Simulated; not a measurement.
# KRe3Pt2: a trial structure relaxed, part 2 of 2

The task: take a trial cell of KRe3Pt2 to zero force and stress.

DFT PBE, scalar-relativistic, plane waves, PAW. Earlier steps stand in the parts before.

### Step 5. Spin check on a coarse mesh

Input file input.yaml:

```yaml
crystal:
  lattice:
    - [8.6141572516, 0.0, 0.0]
    - [-4.3070786258, 7.4600790121, 0.0]
    - [0.0, 0.0, 2.518527658]
  atoms:
    - { symbol: K, position: [0.0, 0.0, 0.0] }
    - { symbol: Re, position: [0.5, 0.0, 0.5], spin: 1.0 }
    - { symbol: Re, position: [0.0, 0.5, 0.5], spin: 1.0 }
    - { symbol: Re, position: [0.5, 0.5, 0.5], spin: 1.0 }
    - { symbol: Pt, position: [0.3333333333, 0.6666666667, 0.5] }
    - { symbol: Pt, position: [0.6666666667, 0.3333333333, 0.5] }
basis:
  ecutwfc: 420
kpoints:
  mp_grid: { grid: [3, 3, 6] }
hamiltonian:
  xc: pbe
scf:
  occupations: { method: gaussian, width: 0.1 }
  lower_state_search: "off"
output:
  forces: true
  stress: true
  eigenvalues: true
  populations: true
magnetization:
  spin_polarized: true
```

Started as:

```console
> dft run input.yaml --threads 1 --pin off --max-ram 2560MiB --backend cpu --events-out ev --progress --plain --runs-dir out
```

The program printed (excerpt; [...] marks lines left out):

```text
[...]
SCF converged after 19 iterations
Magnetization: 0.9371 μB (45.4685 up, 44.5315 down)
Absolute magnetization: 0.9880 μB (∫|ρ↑−ρ↓|, with the PAW one-centre terms)
Spin contamination: 0.0141 ħ² per cell (⟨S²⟩ above its minimum at these occupations)
[...]
        0.000000       0.094777      -0.000000
        0.000000      -0.000000       0.268230
  P = ⅓ Tr σ = 0.1526 GPa (1.526 kbar)
--- Band table (eV; the first three rows and the last of 24) ---
[...]
--- Löwdin populations: 6 sites ---
  site symbol       q [e]    m [muB]
     0      K      8.4267    -0.0031
     1     Re     15.0210     0.3131
     2     Re     15.0210     0.3131
     3     Re     15.0210     0.3131
     4     Pt     17.8377    -0.0107
     5     Pt     17.8377    -0.0107
  spilling = 0.009278 (of n_electrons = 90.000000)
```

Wall time 25 s (1 thread of Intel Xeon at 2.80GHz (Skylake/Cascade Lake), shared host); peak memory 0.58 GiB.

By site:

| atom | moment in the atom's sphere (μB) | Löwdin electrons |
| --- | --- | --- |
| K1 | 0.00 | 8.43 |
| Re2 | 0.20 | 15.02 |
| Re3 | 0.20 | 15.02 |
| Re4 | 0.20 | 15.02 |
| Pt5 | -0.01 | 17.84 |
| Pt6 | -0.01 | 17.84 |

The Löwdin counts miss 0.83 of the 90 electrons, which the atomic orbitals do not span, so they are no charges.

The same cell is solved with trial moments on Re. The largest site moment that stays is 0.20 μB and the cell's total 0.94 μB. The workflow keeps spin only above 0.25 μB on a site, so the next run goes without spin, although a moment survived, so a magnetic state may lie a little lower.

### Step 6. Full relaxation

The end of the coarse run is made exact in the group found at a tolerance of 0.06 Å and reduced to its primitive cell.

Input file input.yaml:

```yaml
crystal:
  lattice:
    - [8.6141572516, 0.0, 0.0]
    - [-4.3070786258, 7.4600790121, 0.0]
    - [0.0, 0.0, 2.518527658]
  atoms:
    - { symbol: K, position: [0.0, 0.0, 0.0] }
    - { symbol: Re, position: [0.5, 0.0, 0.5] }
    - { symbol: Re, position: [0.0, 0.5, 0.5] }
    - { symbol: Re, position: [0.5, 0.5, 0.5] }
    - { symbol: Pt, position: [0.3333333333, 0.6666666667, 0.5] }
    - { symbol: Pt, position: [0.6666666667, 0.3333333333, 0.5] }
basis:
  ecutwfc: 420
kpoints:
  mp_grid: { grid: [6, 6, 14] }
hamiltonian:
  xc: pbe
scf:
  occupations: { method: gaussian, width: 0.1 }
output:
  forces: true
  stress: true
  eigenvalues: true
relax:
  adjacent_minimum: "off"
  f_tol: 0.01
  max_steps: 80
  cell: { stress_tol: 0.05 }
```

Started as:

```console
> dft run input.yaml --threads 1 --pin off --max-ram 2560MiB --backend cpu --events-out ev --progress --plain --runs-dir out
```

The program printed:

```text
Warning: RAYON_NUM_THREADS=1 ignored (pool sized by the plan → 1); use --threads N
Engine: dft, x86_64-unknown-linux-gnu
Pseudopotentials: kind: paw
Pseudopotential: K, paw, valence charge 9, recommended cutoff 420 eV (normal), K.paw
Pseudopotential: Re, paw, valence charge 15, recommended cutoff 420 eV (normal), Re.paw
Pseudopotential: Pt, paw, valence charge 18, recommended cutoff 420 eV (normal), Pt.paw
Functional definition: PBE
  parameter kappa = 0.804
  parameter beta = 0.06672455060314922
  exchange = pbe_x(kappa = kappa, mu = beta*pi^2/3)
  correlation = pbe_c(beta = beta)
Crystal: 6 atoms, lattice volume = 161.846 Å³
Basis set: ecut = 420 eV, 3135 PW (Γ), exchange–correlation on 120×120×36 points (8 copies of the dense FFT grid, shifted against one another)
Bands: 54, of which v1, the nominal top of the filled ones, is band 45 counted from 1 (44 counted from 0)
Symmetry: 24 space group operations
Space group: P6/mmm (ITA 191), of the structure as read, at distance tolerance 5.4e-5 Å
k-points: 56 of 504
Non-local potential: K, projectors of the file, l = 0: 3, l = 1: 2, l = 2: 2
Non-local potential: Re, projectors of the file, l = 0: 3, l = 1: 2, l = 2: 2, l = 3: 1
Non-local potential: Pt, projectors of the file, l = 0: 3, l = 1: 2, l = 2: 2, l = 3: 1
PAW form: soft (Blöchl's): semilocal exchange-correlation on the pseudo side does not see the compensation charge
PAW one-centre angular grid: K, 110 points (default); XC on 64 Gauss nodes
PAW one-centre angular grid: Re, 590 points (default); XC on 64 Gauss nodes
PAW one-centre angular grid: Pt, 590 points (default); XC on 64 Gauss nodes
Initial density: superposition of atomic densities (neutral atoms: chi_scale 0, normalization atom), corrected by the library's trained network
Initial wavefunctions: pseudopotential atomic-orbital guess
Functional: x = pbe(κ = 0.804, μ = 0.2195149727645171), c = pbe(β = 0.06672455060314922)
SCF iter   1: F=—  HF=-59178.034777 eV  |F-HF|=—  |Δ(HF+E_count)|=         —  Δρ=1.43e-2  dr2=3.10e-1  ethr=1.77e-3  ⟨swp⟩=6.7  Hψ=11128  notcnv=0
preconditioner: auto → LDOS  [metal: Δε(μ)=0.016 eV  Ē_g=6.379 eV  σ=0.100 eV  W_gap=0.09  n_scr=30 (ndim 8)  ℏωp=20.2 eV  f_vac=0.159  D(μ)=9.99/eV (n_scr^D=92)  β→1.0]
SCF iter   2: F=—  HF=-59178.006200 eV  |F-HF|=—  |Δ(HF+E_count)|=   2.86e-2  Δρ=3.35e-3  dr2=1.82e-2  ethr=3.44e-4  ⟨swp⟩=2.0  Hψ=5041  notcnv=0  defer=60
SCF iter   3: F=—  HF=-59178.005938 eV  |F-HF|=—  |Δ(HF+E_count)|=   2.62e-4  Δρ=1.90e-3  dr2=5.79e-3  ethr=2.02e-5  ⟨swp⟩=2.0  Hψ=4493  notcnv=0  defer=60
SCF iter   4: F=—  HF=-59178.004794 eV  |F-HF|=—  |Δ(HF+E_count)|=   1.14e-3  Δρ=6.57e-4  dr2=4.19e-4  ethr=6.43e-6  ⟨swp⟩=2.1  Hψ=4365  notcnv=0  defer=60
SCF iter   5: F=—  HF=-59178.004944 eV  |F-HF|=—  |Δ(HF+E_count)|=   1.51e-4  Δρ=2.94e-4  dr2=1.18e-4  ethr=4.66e-7  ⟨swp⟩=2.4  Hψ=4485  notcnv=0  defer=60
SCF iter   6: F=—  HF=-59178.004922 eV  |F-HF|=—  |Δ(HF+E_count)|=   2.22e-5  Δρ=1.40e-4  dr2=1.00e-5  ethr=1.31e-7  ⟨swp⟩=1.1  Hψ=2921  notcnv=0  defer=60
SCF iter   7: F=—  HF=-59178.004751 eV  |F-HF|=—  |Δ(HF+E_count)|=   1.71e-4  Δρ=5.15e-5  dr2=1.94e-6  ethr=1.11e-8  ⟨swp⟩=2.2  Hψ=4628  notcnv=0  defer=57
SCF iter   8: F=—  HF=-59178.004752 eV  |F-HF|=—  |Δ(HF+E_count)|=   1.10e-6  Δρ=1.39e-5  dr2=1.01e-7  ethr=2.15e-9  ⟨swp⟩=2.1  Hψ=4162  notcnv=0  defer=57
SCF iter   9: F=-59178.004752 eV  HF=-59178.004752 eV  |F-HF|=5.90e-9  |Δ(HF+E_count)|=   1.25e-7  Δρ=3.54e-6  dr2=8.41e-9  ethr=1.11e-10  ⟨swp⟩=8.5  Hψ=10904  notcnv=0
SCF 1 converged in 9 iterations: F = -59178.004752 eV  dr2 = 8.41e-9
relax step   1: F+E_penalty+E_count = -59178.00475197 eV  Δ(F+E_penalty+E_count) = +0.000e0 eV  max|allowed force component| = 6.476e-17 eV/Å  Δτ_max = 0.0000 Å  P = +0.899 GPa  Ω = 161.846 Å³  (9 SCF iters, dr2 threshold 1.00e-7 eV, accepted)
Crystal: 6 atoms, lattice volume = 163.281 Å³
Basis set: ecut = 420 eV, 3171 PW (Γ), exchange–correlation on 120×120×36 points (8 copies of the dense FFT grid, shifted against one another)
Initial density: handed on by an earlier stage of this run
Initial wavefunctions: those handed on with the density
iter 1 solved again at ethr=9.05e-6 eV; its pass at ethr=3.10e-3 eV (dr2=8.15e-3 eV) is discarded
SCF iter   1: F=—  HF=-59178.027379 eV  |F-HF|=—  |Δ(HF+E_count)|=         —  Δρ=2.44e-3  dr2=6.78e-3  ethr=9.05e-6  ⟨swp⟩=2.0  Hψ=13747  notcnv=0
preconditioner: auto → LDOS  [metal: Δε(μ)=0.004 eV  Ē_g=6.346 eV  σ=0.100 eV  W_gap=0.02  n_scr=32 (ndim 8)  ℏωp=20.1 eV  f_vac=0.158  D(μ)=9.47/eV (n_scr^D=92)  β→1.0]
SCF iter   2: F=—  HF=-59178.026492 eV  |F-HF|=—  |Δ(HF+E_count)|=   8.87e-4  Δρ=1.79e-3  dr2=4.36e-3  ethr=7.53e-6  ⟨swp⟩=2.0  Hψ=4794  notcnv=0
SCF iter   3: F=—  HF=-59178.025789 eV  |F-HF|=—  |Δ(HF+E_count)|=   7.03e-4  Δρ=2.94e-4  dr2=1.63e-4  ethr=4.84e-6  ⟨swp⟩=2.4  Hψ=4807  notcnv=0
SCF iter   4: F=—  HF=-59178.025579 eV  |F-HF|=—  |Δ(HF+E_count)|=   2.10e-4  Δρ=1.04e-4  dr2=9.63e-6  ethr=1.81e-7  ⟨swp⟩=1.7  Hψ=3299  notcnv=0
SCF iter   5: F=—  HF=-59178.025583 eV  |F-HF|=—  |Δ(HF+E_count)|=   4.77e-6  Δρ=4.60e-5  dr2=1.99e-6  ethr=1.07e-8  ⟨swp⟩=2.3  Hψ=4215  notcnv=0
SCF iter   6: F=-59178.025584 eV  HF=-59178.025584 eV  |F-HF|=7.46e-8  |Δ(HF+E_count)|=   7.60e-7  Δρ=1.69e-5  dr2=1.98e-7  ethr=6.67e-10  ⟨swp⟩=5.8  Hψ=10893  notcnv=0
the search or the solves at the SCF's close seem to have found levels that the self-consistency loop had missed (the run counts 5). By its estimate they hold under 1e-12 electrons; where the run keeps them, the occupations were computed again with them
SCF 2 converged in 6 iterations: F = -59178.025584 eV  dr2 = 1.98e-7
relax step   2: F+E_penalty+E_count = -59178.02558419 eV  Δ(F+E_penalty+E_count) = -2.083e-2 eV  max|allowed force component| = 3.701e-17 eV/Å  Δτ_max = 0.0000 Å  P = -0.583 GPa  Ω = 163.281 Å³  energy of the carried Pulay correction = -5.392e-4 eV  (6 SCF iters, dr2 threshold 6.00e-7 eV, accepted)
Crystal: 6 atoms, lattice volume = 162.138 Å³
Basis set: ecut = 420 eV, 3147 PW (Γ), exchange–correlation on 120×120×36 points (8 copies of the dense FFT grid, shifted against one another)
iter 1 solved again at ethr=5.19e-6 eV; its pass at ethr=3.10e-3 eV (dr2=4.67e-3 eV) is discarded
SCF iter   1: F=—  HF=-59178.029194 eV  |F-HF|=—  |Δ(HF+E_count)|=         —  Δρ=1.00e-3  dr2=4.95e-3  ethr=5.19e-6  ⟨swp⟩=2.5  Hψ=12018  notcnv=0
preconditioner: auto → LDOS  [metal: Δε(μ)=0.002 eV  Ē_g=6.375 eV  σ=0.100 eV  W_gap=0.01  n_scr=32 (ndim 8)  ℏωp=20.2 eV  f_vac=0.157  D(μ)=9.53/eV (n_scr^D=92)  β→1.0]
SCF iter   2: F=—  HF=-59178.028537 eV  |F-HF|=—  |Δ(HF+E_count)|=   6.57e-4  Δρ=3.20e-4  dr2=1.88e-4  ethr=5.19e-6  ⟨swp⟩=1.9  Hψ=3637  notcnv=0
SCF iter   3: F=—  HF=-59178.028320 eV  |F-HF|=—  |Δ(HF+E_count)|=   2.16e-4  Δρ=2.51e-4  dr2=8.75e-5  ethr=2.08e-7  ⟨swp⟩=2.0  Hψ=5290  notcnv=0
SCF iter   4: F=—  HF=-59178.028306 eV  |F-HF|=—  |Δ(HF+E_count)|=   1.40e-5  Δρ=4.31e-5  dr2=3.11e-6  ethr=9.72e-8  ⟨swp⟩=2.3  Hψ=4485  notcnv=0
SCF iter   5: F=-59178.028306 eV  HF=-59178.028306 eV  |F-HF|=2.23e-7  |Δ(HF+E_count)|=   5.68e-7  Δρ=2.19e-5  dr2=2.30e-7  ethr=6.67e-10  ⟨swp⟩=5.8  Hψ=11008  notcnv=0
SCF 3 converged in 5 iterations: F = -59178.028306 eV  dr2 = 2.30e-7
relax step   3: F+E_penalty+E_count = -59178.02830605 eV  Δ(F+E_penalty+E_count) = -2.722e-3 eV  max|allowed force component| = 3.624e-17 eV/Å  Δτ_max = 0.0000 Å  P = +0.240 GPa  Ω = 162.138 Å³  energy of the carried Pulay correction = -1.148e-4 eV  (5 SCF iters, dr2 threshold 6.00e-7 eV, accepted)
Crystal: 6 atoms, lattice volume = 162.547 Å³
iter 1 solved again at ethr=1.38e-6 eV; its pass at ethr=3.10e-3 eV (dr2=1.24e-3 eV) is discarded
SCF iter   1: F=—  HF=-59178.028914 eV  |F-HF|=—  |Δ(HF+E_count)|=         —  Δρ=5.66e-4  dr2=1.41e-3  ethr=1.38e-6  ⟨swp⟩=3.0  Hψ=11198  notcnv=0
preconditioner: auto → LDOS  [metal: Δε(μ)=0.003 eV  Ē_g=6.373 eV  σ=0.100 eV  W_gap=0.02  n_scr=32 (ndim 8)  ℏωp=20.2 eV  f_vac=0.158  D(μ)=9.51/eV (n_scr^D=92)  β→1.0]
SCF iter   2: F=—  HF=-59178.028741 eV  |F-HF|=—  |Δ(HF+E_count)|=   1.73e-4  Δρ=3.04e-4  dr2=1.42e-4  ethr=1.38e-6  ⟨swp⟩=2.0  Hψ=3819  notcnv=0
SCF iter   3: F=—  HF=-59178.028540 eV  |F-HF|=—  |Δ(HF+E_count)|=   2.01e-4  Δρ=1.99e-4  dr2=6.86e-5  ethr=1.58e-7  ⟨swp⟩=2.1  Hψ=5447  notcnv=0
SCF iter   4: F=—  HF=-59178.028528 eV  |F-HF|=—  |Δ(HF+E_count)|=   1.20e-5  Δρ=1.89e-5  dr2=5.61e-7  ethr=7.63e-8  ⟨swp⟩=1.1  Hψ=3054  notcnv=0
SCF iter   5: F=-59178.028529 eV  HF=-59178.028529 eV  |F-HF|=5.62e-9  |Δ(HF+E_count)|=   1.24e-7  Δρ=5.34e-6  dr2=2.80e-8  ethr=2.69e-10  ⟨swp⟩=5.2  Hψ=10466  notcnv=0
SCF 4 converged in 5 iterations: F = -59178.028529 eV  dr2 = 2.80e-8
relax step   4: F+E_penalty+E_count = -59178.02852851 eV  Δ(F+E_penalty+E_count) = -2.225e-4 eV  max|allowed force component| = 1.542e-17 eV/Å  Δτ_max = 0.0000 Å  P = -0.007 GPa  Ω = 162.547 Å³  energy of the carried Pulay correction = -2.662e-4 eV  (5 SCF iters, dr2 threshold 2.42e-7 eV, accepted)
Initial wavefunctions: pseudopotential atomic-orbital guess (no wavefunctions were taken with the density)
iter 1 solved again at ethr=1.91e-7 eV; its pass at ethr=3.10e-3 eV (dr2=1.72e-4 eV) is discarded
SCF iter   1: F=—  HF=-59178.028947 eV  |F-HF|=—  |Δ(HF+E_count)|=         —  Δρ=4.33e-5  dr2=3.01e-7  ethr=1.91e-7  ⟨swp⟩=3.2  Hψ=18307  notcnv=0
preconditioner: auto → LDOS  [metal: Δε(μ)=0.002 eV  Ē_g=6.370 eV  σ=0.100 eV  W_gap=0.01  n_scr=32 (ndim 8)  ℏωp=20.2 eV  f_vac=0.158  D(μ)=9.53/eV (n_scr^D=92)  β→1.0]
SCF iter   2: F=—  HF=-59178.028787 eV  |F-HF|=—  |Δ(HF+E_count)|=   1.60e-4  Δρ=9.37e-6  dr2=7.95e-8  ethr=3.35e-10  ⟨swp⟩=2.9  Hψ=5671  notcnv=0
SCF iter   3: F=—  HF=-59178.028787 eV  |F-HF|=—  |Δ(HF+E_count)|=   4.26e-9  Δρ=3.15e-6  dr2=9.53e-9  ethr=8.83e-11  ⟨swp⟩=2.6  Hψ=5298  notcnv=0
SCF iter   4: F=—  HF=-59178.028787 eV  |F-HF|=—  |Δ(HF+E_count)|=   1.72e-8  Δρ=9.89e-7  dr2=8.60e-10  ethr=1.06e-11  ⟨swp⟩=2.4  Hψ=4867  notcnv=0
SCF iter   5: F=—  HF=-59178.028787 eV  |F-HF|=—  |Δ(HF+E_count)|=   1.46e-9  Δρ=2.61e-7  dr2=7.33e-11  ethr=1.00e-12  ⟨swp⟩=2.6  Hψ=5160  notcnv=0
SCF iter   6: F=-59178.028787 eV  HF=-59178.028787 eV  |F-HF|=2.18e-11  |Δ(HF+E_count)|=  6.55e-11  Δρ=1.03e-7  dr2=8.25e-12  ethr=1.00e-12  ⟨swp⟩=4.5  Hψ=9407  notcnv=0
SCF 5 converged in 6 iterations: F = -59178.028787 eV  dr2 = 8.25e-12
relax step   5: F+E_penalty+E_count = -59178.02878690 eV  Δ(F+E_penalty+E_count) = -2.584e-4 eV  max|allowed force component| = 1.079e-17 eV/Å  Δτ_max = 0.0000 Å  P = -0.008 GPa  Ω = 162.547 Å³  stress off target by 1.64e-2 GPa  SCF on the basis re-selected at this cell (its energy is not comparable with the rows above)  (6 SCF iters)
basis re-selected at this cell: Δ(F+E_penalty+E_count) = -2.584e-4 eV, ΔP = -0.001 GPa vs the last step (what re-selecting the basis moved, of the pressure what is left beyond the Pulay correction that the steps carried, after the strain that the cell walked since its last selection, with what the two solves' SCF thresholds leave and, on support functions, any second-order correction that the steps lacked; it is no measure of the basis error at this ecutwfc). This SCF's stress stands 1.64e-2 GPa from its target on what of the cell is left free (relax.cell.stress_tol is 5.00e-2 GPa) and its largest allowed force component is 1.08e-17 eV/Å (relax.f_tol is 1.00e-2 eV/Å): within both
SCF converged after 6 iterations
Free energy (F): -59178.028787 eV
Harris-Foulkes:  -59178.028787 eV  (|F-HF|=2.18e-11)
Internal energy: -59177.981133 eV  (E = F + TS)
E sigma→0 (E₀):  -59178.004960 eV
Entropy (-TS):   -0.047654 eV (-7.942 meV/atom)
Fermi energy:    10.763478 eV
--- Per-component energies (eV) ---
  E_band       = -1592.819077
  E_kinetic    = 3136.910433
  E_local      = -13862.585311  (includes V_loc(G=0)·N_el)
  E_nonlocal   = 568.892401
  E_hartree    = 5636.434663
  E_xc         = -1858.366764
  E_vxc        = -1666.589585  (∫ρ·V_xc dr)
  E_paw        = -45670.499112  (= ΣΔE_a)
  E_vpaw       = -1042.316301  (= ΣTr[D̂ρ^β])
  E_aug_tail   = 0.000163  (compensation charges beyond the density's cutoff)
  E_ewald      = -7128.767606
  E_smearing   = -0.047654  (= −TS)
  E_closure    = -0.000000  (closes the sum)
  Σ components = -59178.028787   (vs F -59178.028787, Δ=0.00e0)
--- Forces (eV/Å), atoms counted from 1 ---
  atom   1  K      0.00000000     0.00000000     0.00000000
  atom   2  Re    -0.00000000     0.00000000     0.00000000
  atom   3  Re     0.00000000     0.00000000     0.00000000
  atom   4  Re     0.00000000     0.00000000     0.00000000
  atom   5  Pt     0.00000000    -0.00000000     0.00000000
  atom   6  Pt    -0.00000000     0.00000000    -0.00000000
  max |Σ_I F_I| component: 4.63e-18 eV/Å
--- Stress (GPa, compression-positive) ---
       -0.016409      -0.000000       0.000000
       -0.000000      -0.016409      -0.000000
        0.000000      -0.000000       0.007670
  P = ⅓ Tr σ = -0.0084 GPa (-0.084 kbar)
--- Band table (eV; the first three rows and the last of 56) ---
  k-point 0: bands = ["-88.1822", "-88.1822", "-69.1487", "-69.1487", "-69.1482", "-42.4978", "-42.4978", "-42.4844", "-42.4844", "-42.0068", "-42.0067", "-31.2157", "-31.1792", "-31.1792", "-30.8803", "-30.8803", "-30.8790", "-30.4033", "-30.4033", "-30.4027", "-22.6746", "-5.8278", "-5.8278", "-3.9814", "2.8547", "3.9451", "4.5866", "4.8627", "4.8627", "5.6949", "5.6949", "6.3192", "6.7339", "6.7339", "6.7782", "7.9309", "7.9309", "8.6513", "8.9529", "8.9529", "9.3684", "9.3684", "9.8186", "9.8186", "10.0418", "10.5813", "10.5813", "12.7619", "12.9388", "12.9388", "13.0459", "13.3245", "13.3245", "13.3791"]
  k-point 1: bands = ["-88.1805", "-88.1804", "-69.1438", "-69.1438", "-69.1433", "-42.4948", "-42.4948", "-42.4815", "-42.4815", "-42.0371", "-42.0370", "-31.2087", "-31.1723", "-31.1723", "-30.8734", "-30.8734", "-30.8721", "-30.4702", "-30.4702", "-30.4695", "-22.6347", "-5.7964", "-5.7964", "-4.2182", "3.0587", "4.1872", "4.7209", "4.9496", "4.9496", "5.9167", "5.9167", "6.6120", "6.7640", "6.7640", "6.8160", "7.9503", "7.9503", "8.4826", "8.4826", "8.7397", "9.2845", "9.2845", "9.8881", "9.8881", "10.0865", "10.7818", "10.7818", "12.5174", "12.7053", "12.9080", "12.9080", "12.9925", "12.9925", "13.2923"]
  k-point 2: bands = ["-88.1755", "-88.1754", "-69.1299", "-69.1299", "-69.1294", "-42.4866", "-42.4866", "-42.4734", "-42.4734", "-42.1214", "-42.1212", "-31.1890", "-31.1531", "-31.1531", "-30.8543", "-30.8543", "-30.8530", "-30.6547", "-30.6547", "-30.6540", "-22.5204", "-5.7071", "-5.7071", "-4.8469", "3.5947", "4.8787", "5.1241", "5.1241", "5.1559", "6.4997", "6.4997", "6.8481", "6.8481", "6.9256", "7.4753", "7.5719", "7.5719", "8.0804", "8.0804", "9.0033", "9.1781", "9.1781", "10.0741", "10.0741", "10.2143", "10.7897", "10.7897", "11.5994", "11.9369", "12.2282", "12.2282", "13.1133", "13.1133", "13.1277"]
  k-point 55: bands = ["-88.1462", "-88.1462", "-69.0484", "-69.0482", "-69.0482", "-42.6004", "-42.6004", "-42.4383", "-42.4321", "-42.4321", "-42.4259", "-31.6653", "-31.6648", "-31.6648", "-31.0556", "-31.0556", "-31.0388", "-30.7403", "-30.7398", "-30.7398", "-21.7665", "-7.9265", "-5.1408", "-5.1408", "4.6171", "4.9583", "4.9583", "5.5952", "5.8654", "5.8654", "6.1827", "6.9777", "7.5692", "7.5692", "7.9567", "7.9567", "8.2007", "8.3878", "8.3878", "9.7937", "10.9924", "10.9924", "11.1638", "11.1638", "11.3943", "11.5452", "11.9105", "13.1334", "13.1334", "13.3479", "13.3479", "13.5916", "13.5916", "15.4562"]
--- Relaxed structure (4 steps of the walk, 4 accepted, 1 SCFs on fresh bases) ---
  F+E_penalty+E_count = -59178.02878690 eV   max|allowed force component| = 1.079e-17 eV/Å   (the final SCF, on the basis selected at the relaxed cell)
  cell:  # Å, volume = 162.5470 Å³
    - [8.582229668481054, 1.2684530304224687e-35, 9.132861819041775e-34]
    - [-4.291114834240527, 7.432428914017093, -2.3694058138144604e-34]
    - [3.1152119879073776e-34, 8.900605679735364e-35, 2.548284947129426]
  atoms:
    - { symbol: K, position: [-6.255426834224361e-35, 1.1832554182696384e-35, 1.0509711687955112e-35] }
    - { symbol: Re, position: [0.49999999999999994, 9.78874936932155e-35, 0.49999999999999994] }
    - { symbol: Re, position: [-2.114304112455821e-35, 0.49999999999999994, 0.49999999999999994] }
    - { symbol: Re, position: [0.49999999999999994, 0.49999999999999994, 0.49999999999999994] }
    - { symbol: Pt, position: [0.3333333333333333, 0.6666666666666667, 0.49999999999999994] }
    - { symbol: Pt, position: [0.6666666666666667, 0.3333333333333333, 0.49999999999999994] }
```

Run time: 1.9 min. Hardware: 1 thread of Intel Xeon at 2.80GHz (Skylake/Cascade Lake), shared host; peak memory 0.71 GiB.

The steps of the relaxation:

| step | energy from step 1 (eV/cell) | largest force component (eV/Å) | pressure (GPa) | volume (Å³) |
| --- | --- | --- | --- | --- |
| 1 | 0.0000 | 0.0000 | 0.90 | 161.85 |
| 2 | -0.0208 | 0.0000 | -0.58 | 163.28 |
| 3 | -0.0236 | 0.0000 | 0.24 | 162.14 |
| 4 | -0.0238 | 0.0000 | -0.01 | 162.55 |
| 5 | -0.0240 | 0.0000 | -0.01 | 162.55 |

Step 1 is the start. Step 5 repeats the geometry before it on a plane-wave basis chosen anew for that cell, so its energy need not be comparable with the rows above.

|  | before | after | change |
| --- | --- | --- | --- |
| a (Å) | 8.614 | 8.582 | -0.4 % |
| b (Å) | 8.614 | 8.582 | -0.4 % |
| c (Å) | 2.519 | 2.548 | +1.2 % |
| volume (Å³/atom) | 26.97 | 27.09 | +0.4 % |
| shortest distance (Å) | 2.487 | 2.477 | -0.4 % |
| space group (0.01 Å) | P6/mmm | P6/mmm | same |

Forces and stress were held to the start's 24 operations: a distortion of lower symmetry was not tested.

### Step 7. Results

This closing draws on all 2 parts. Changes of volume or cell count from the first structure of part 1.

```
                              quantity                                                                       value
symmetry at the end (tolerance 0.05 Å)                                                space group P6/mmm (No. 191)
                     conventional cell  a = 8.582 Å, b = 8.582 Å, c = 2.548 Å, α = 90.00°, β = 90.00°, γ = 120.00°
                                volume                                                               27.09 Å³/atom
              energy over the elements                                                               +1.67 eV/atom
                       gap on the mesh                                                                none (metal)
```

The space group P6/mmm (No. 191) is kept, and the volume per atom grows by 38.6 % from the first guess. With a positive formation energy it can't be a ground state. No finished test with a distortion of lower symmetry is shown, so the end may be a saddle point. Spin-orbit coupling is left out for Pt, Re. Other magnetic orders were not searched.
